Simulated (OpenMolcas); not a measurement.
# Au⁵⁺ with 6 ligands (fluoride): CASSCF and CASPT2 levels and susceptibility, part 2 of 2

Aim: the ligand-field states of Au⁵⁺ in this surrounding, its lowest levels with spin-orbit coupling and its magnetic susceptibility.

OpenMolcas 26.06; ANO-RCC-VTZP, DKH2, active space 6 electrons in 5 orbitals (5d), orbitals: per spin and parity. Surroundings: 6 ligands (fluoride) in octahedron coordination (Oh) at 1.97 Å. A charge of +0.167 e stands 2.4 Å behind each ligand. Ligand basis ANO-RCC-VDZP. Earlier steps stand in the parts before.

## Step 7: CASPT2: IPEA 0.25, imaginary shift 0.1 (closed shells correlated: 5s 5p of the metal, with ligand shells; the Frozen line counts the rest)

File a.inp:

```
>>> COPY JOB001 $Project.JobIph
&CASPT2
Multistate=5 1 2 3 4 5
NoMult
Frozen=17 19
IPEA=0.25
Imaginary=0.1
MaxIter=60
WThr=0.0 0.3 0.05
PrWF=0.5
NoMix
>>> COPY JOB002 $Project.JobIph
&CASPT2
Multistate=45 1 2 3 4 5 6 7 8 9 10 11 12 13 14 15 16 17 18 19 20 21 22
23 24 25 26 27 28 29 30 31 32 33 34 35 36 37 38 39 40 41 42 43 44 45
NoMult
Frozen=17 19
IPEA=0.25
Imaginary=0.1
MaxIter=60
WThr=0.0 0.3 0.05
PrWF=0.5
NoMix
>>> COPY JOB003 $Project.JobIph
&CASPT2
Multistate=50 1 2 3 4 5 6 7 8 9 10 11 12 13 14 15 16 17 18 19 20 21 22
23 24 25 26 27 28 29 30 31 32 33 34 35 36 37 38 39 40 41 42 43 44 45 46
47 48 49 50
NoMult
Frozen=17 19
IPEA=0.25
Imaginary=0.1
MaxIter=60
WThr=0.0 0.3 0.05
PrWF=0.5
NoMix
```

On the command line:

```bash
$ OMP_NUM_THREADS=1 MOLCAS_MEM=2457 MOLCAS_PROJECT=a pymolcas a.inp > a.log
```

The log of the run:

```text
Orbital specifications:
      -----------------------

      Symmetry species                           1   2
                                                ag  au
      Frozen orbitals                           17  19
      Inactive orbitals                         13  15
      Active orbitals                            5   0
      Secondary orbitals                        49  50
      Deleted orbitals                           0   0
      Number of basis functions                 84  84
Type of calculation                        SS-CASPT2
      Fock operator                              state-specific
      IPEA shift                                 0.25
      Real shift                                 0.00
      Imaginary shift                            0.10
      The input orbitals will be transformed to quasi-canonical
Reference energy:      -19590.7495423119
      E2 (Non-variational):      -1.9898689273
      Shift correction:          -0.0032870926
      E2 (Variational):          -1.9931560199
      Total energy:          -19592.7426983318
      Residual norm:              0.0000004102
      Reference weight:           0.62525
      Contributions to the CASPT2 correlation energy
      Active & Virtual Only:         -0.0522469561
      One Inactive Excited:          -0.4199576977
      Two Inactive Excited:          -1.5176642735
Reference energy:      -19590.7495423115
      E2 (Non-variational):      -1.9892964668
      Shift correction:          -0.0032658864
      E2 (Variational):          -1.9925623532
      Total energy:          -19592.7421046647
      Residual norm:              0.0000003993
      Reference weight:           0.62569
      Contributions to the CASPT2 correlation energy
      Active & Virtual Only:         -0.0522448910
      One Inactive Excited:          -0.4199761290
      Two Inactive Excited:          -1.5170754469
::    CASPT2 Root  1     Total energy: -19592.74269833
::    CASPT2 Root  2     Total energy: -19592.74210466
::    CASPT2 Root  3     Total energy: -19592.74207861
::    CASPT2 Root  4     Total energy: -19592.59437162
::    CASPT2 Root  5     Total energy: -19592.59412294
Orbital specifications:
      -----------------------

      Symmetry species                           1   2
                                                ag  au
      Frozen orbitals                           17  19
      Inactive orbitals                         13  15
      Active orbitals                            5   0
      Secondary orbitals                        49  50
      Deleted orbitals                           0   0
      Number of basis functions                 84  84
Type of calculation                        SS-CASPT2
      Fock operator                              state-specific
      IPEA shift                                 0.25
      Real shift                                 0.00
      Imaginary shift                            0.10
      The input orbitals will be transformed to quasi-canonical
Reference energy:      -19590.8356276904
      E2 (Non-variational):      -1.9952841245
      Shift correction:          -0.0025845160
      E2 (Variational):          -1.9978686405
      Total energy:          -19592.8334963309
      Residual norm:              0.0000005995
      Reference weight:           0.63618
      Contributions to the CASPT2 correlation energy
      Active & Virtual Only:         -0.0516063793
      One Inactive Excited:          -0.4135526049
      Two Inactive Excited:          -1.5301251403
Reference energy:      -19590.8356276903
      E2 (Non-variational):      -1.9953112311
      Shift correction:          -0.0025828814
      E2 (Variational):          -1.9978941125
      Total energy:          -19592.8335218028
      Residual norm:              0.0000006022
      Reference weight:           0.63618
      Contributions to the CASPT2 correlation energy
      Active & Virtual Only:         -0.0516061095
      One Inactive Excited:          -0.4135123632
      Two Inactive Excited:          -1.5301927584
::    CASPT2 Root  1     Total energy: -19592.83349633
::    CASPT2 Root  2     Total energy: -19592.83352180
::    CASPT2 Root  3     Total energy: -19592.83349343
::    CASPT2 Root  4     Total energy: -19592.81927034
::    CASPT2 Root  5     Total energy: -19592.81918633
::    CASPT2 Root  6     Total energy: -19592.81912181
::    CASPT2 Root  7     Total energy: -19592.72819300
::    CASPT2 Root  8     Total energy: -19592.72825773
::    CASPT2 Root  9     Total energy: -19592.72819137
::    CASPT2 Root 10     Total energy: -19592.73393090
::    CASPT2 Root 11     Total energy: -19592.73372447
::    CASPT2 Root 12     Total energy: -19592.73386085
::    CASPT2 Root 13     Total energy: -19592.72446377
::    CASPT2 Root 14     Total energy: -19592.72327748
::    CASPT2 Root 15     Total energy: -19592.72216781
::    CASPT2 Root 16     Total energy: -19592.74303847
::    CASPT2 Root 17     Total energy: -19592.74300692
::    CASPT2 Root 18     Total energy: -19592.72773639
::    CASPT2 Root 19     Total energy: -19592.72782633
::    CASPT2 Root 20     Total energy: -19592.72784537
::    CASPT2 Root 21     Total energy: -19592.73596284
::    CASPT2 Root 22     Total energy: -19592.68870745
::    CASPT2 Root 23     Total energy: -19592.68852124
::    CASPT2 Root 24     Total energy: -19592.68855893
::    CASPT2 Root 25     Total energy: -19592.61103890
::    CASPT2 Root 26     Total energy: -19592.61002084
::    CASPT2 Root 27     Total energy: -19592.62427185
::    CASPT2 Root 28     Total energy: -19592.62313270
::    CASPT2 Root 29     Total energy: -19592.62464789
::    CASPT2 Root 30     Total energy: -19592.62640301
Orbital specifications:
      -----------------------

      Symmetry species                           1   2
                                                ag  au
      Frozen orbitals                           17  19
      Inactive orbitals                         13  15
      Active orbitals                            5   0
      Secondary orbitals                        49  50
      Deleted orbitals                           0   0
      Number of basis functions                 84  84
Type of calculation                        SS-CASPT2
      Fock operator                              state-specific
      IPEA shift                                 0.25
      Real shift                                 0.00
      Imaginary shift                            0.10
      The input orbitals will be transformed to quasi-canonical
Reference energy:      -19590.9571049149
      E2 (Non-variational):      -1.9705051290
      Shift correction:          -0.0020781505
      E2 (Variational):          -1.9725832794
      Total energy:          -19592.9296881943
      Residual norm:              0.0000001898
      Reference weight:           0.65062
      Contributions to the CASPT2 correlation energy
      Active & Virtual Only:         -0.0510503215
      One Inactive Excited:          -0.3946162983
      Two Inactive Excited:          -1.5248385092
Reference energy:      -19590.8161815899
      E2 (Non-variational):      -2.0063350115
      Shift correction:          -0.0027131971
      E2 (Variational):          -2.0090482087
      Total energy:          -19592.8252297985
      Residual norm:              0.0000008821
      Reference weight:           0.63172
      Contributions to the CASPT2 correlation energy
      Active & Virtual Only:         -0.0492256913
      One Inactive Excited:          -0.4199305364
      Two Inactive Excited:          -1.5371787839
::    CASPT2 Root  1     Total energy: -19592.92968819
::    CASPT2 Root  2     Total energy: -19592.82522980
::    CASPT2 Root  3     Total energy: -19592.82524939
::    CASPT2 Root  4     Total energy: -19592.82386272
::    CASPT2 Root  5     Total energy: -19592.80308896
::    CASPT2 Root  6     Total energy: -19592.80130085
::    CASPT2 Root  7     Total energy: -19592.80077143
::    CASPT2 Root  8     Total energy: -19592.73170627
::    CASPT2 Root  9     Total energy: -19592.73160036
::    CASPT2 Root 10     Total energy: -19592.73158535
::    CASPT2 Root 11     Total energy: -19592.73737917
::    CASPT2 Root 12     Total energy: -19592.74073023
::    CASPT2 Root 13     Total energy: -19592.73118745
::    CASPT2 Root 14     Total energy: -19592.71875068
::    CASPT2 Root 15     Total energy: -19592.72034998
::    CASPT2 Root 16     Total energy: -19592.71636254
::    CASPT2 Root 17     Total energy: -19592.72359654
::    CASPT2 Root 18     Total energy: -19592.72319135
::    CASPT2 Root 19     Total energy: -19592.72704794
::    CASPT2 Root 20     Total energy: -19592.76649153
::    CASPT2 Root 21     Total energy: -19592.74167574
::    CASPT2 Root 22     Total energy: -19592.74168399
::    CASPT2 Root 23     Total energy: -19592.69625411
::    CASPT2 Root 24     Total energy: -19592.69369288
::    CASPT2 Root 25     Total energy: -19592.69547876
::    CASPT2 Root 26     Total energy: -19592.67855201
::    CASPT2 Root 27     Total energy: -19592.67381078
::    CASPT2 Root 28     Total energy: -19592.62194071
::    CASPT2 Root 29     Total energy: -19592.64676861
::    CASPT2 Root 30     Total energy: -19592.63232753
```

This run: 8.3 min of run time, 1 thread of Arm Neoverse V1, shared host.

SS-CASPT2: lowest energy less the reference's lowest, -1.9726 hartree; reference weights 0.508 to 0.651, a spread that points to intruder states, a small active space or orbitals unfit for some roots.

Spin-free states:

| state | degeneracy | E (cm-1) |
| --- | --- | --- |
| singlet | 1 | 0 |
| 3T1 | 3 | 21110 |
| 1T2 | 3 | 23025 |
| triplet | 3 | 24251 |
| singlet | 3 | 28086 |
| singlet | 1 | 35818 |
| 3E | 2 | 40968 |
| 5T2 | 3 | 41128 |
| 1E | 2 | 41263 |
| 1E | 2 | 41839 |
| triplet | 1 | 42518 |
| triplet | 3 | 42984 |
| singlet | 3 | 43469 |
| singlet | 1 | 43566 |
| triplet | 3 | 44218 |
| triplet | 3 | 44309 |
| singlet | 3 | 45009 |
| triplet | 3 | 45296 |
| singlet | 3 | 46353 |
| 1T2 | 3 | 51477 |
| 3T1 | 3 | 52914 |
| 1E | 2 | 55638 |
| 1A1 | 1 | 58264 |
| 1E | 2 | 59149 |

With spin-orbit coupling:

```
E (cm-1)  Degeneracy  Label  2S+1
       0           1            1
   18680           2      E     3
   19410           3            3
   19540           3            3
   25460           1            3
   25540           3            3
   26700           2      E     3
   27730           3            3
   27790           3            3
   28170           1            3
   30190           3            1
   35250           3     T2     3
   37270           2      E     3
   38900           1            1
   41940           3            5
   42220           1            3
   42480           3            3
   42510           2      E     5
   43160           3            3
   43230           1            3
   43480           3            3
   43700           2      E     1
   43820           3            1
   43930           3     T1     3
```

Powder χT (cm³ K/mol): 0.00 at 2 K, 0.00 at 5 K, 0.00 at 10 K, 0.00 at 20 K, 0.00 at 50 K, 0.00 at 100 K, 0.00 at 150 K, 0.01 at 200 K, 0.01 at 250 K, 0.01 at 300 K.

## Step 8: The methods side by side

A. CASSCF
B. SS-CASPT2, IPEA 0.25, imaginary shift 0.1 (closed shells correlated: 5s 5p of the metal, with ligand shells; the Frozen line counts the rest)

| method | ground state | first state of that spin (cm-1) | first gap with spin-orbit (cm-1) | χT at 300 K |
| --- | --- | --- | --- | --- |
| A | singlet | 1T2 30930 | 24960.5 | 0.01 |
| B | singlet | 1T2 23020 | 18677.0 | 0.01 |

## Step 9: Summary of results

The summary covers parts 1 to 2.

| quantity | value |
| --- | --- |
| method | SS-CASPT2, IPEA 0.25, imaginary shift 0.1 (closed shells correlated: 5s 5p of the metal, with ligand shells; the Frozen line counts the rest) |
| spin-free ground state | singlet, 1-fold in its orbital part |
| first state of the same spin within the active space | 1T2 at 23000 cm⁻¹ |
| lowest level | 1-fold |
| next level | 18677.0 cm⁻¹ |
| χT at 300 K | 0.01 cm³ K/mol |
| effective moment at 300 K | 0.27 μB |

Cost by method:

| method | time of its own steps | time with the reference |
| --- | --- | --- |
| A. CASSCF | 84 s | 84 s |
| B. SS-CASPT2, IPEA 0.25, imaginary shift 0.1, +5s 5p | 8.3 min | 9.7 min |

Times are of one thread on a shared host.

What this shows: The spin-free ground state (singlet) is 1-fold and has less than the highest spin computed. CASPT2 does not keep the components of a term degenerate, and the means are used. Reference weights range from 0.51 to 0.65, which points to intruder states or a small active space for some roots. With metal d orbitals alone active, the gaps between spin states are rough; where two lie within a few thousand cm-1, their order is open. The bonds are covalent and no ligand orbital is active, so the numbers are rough.
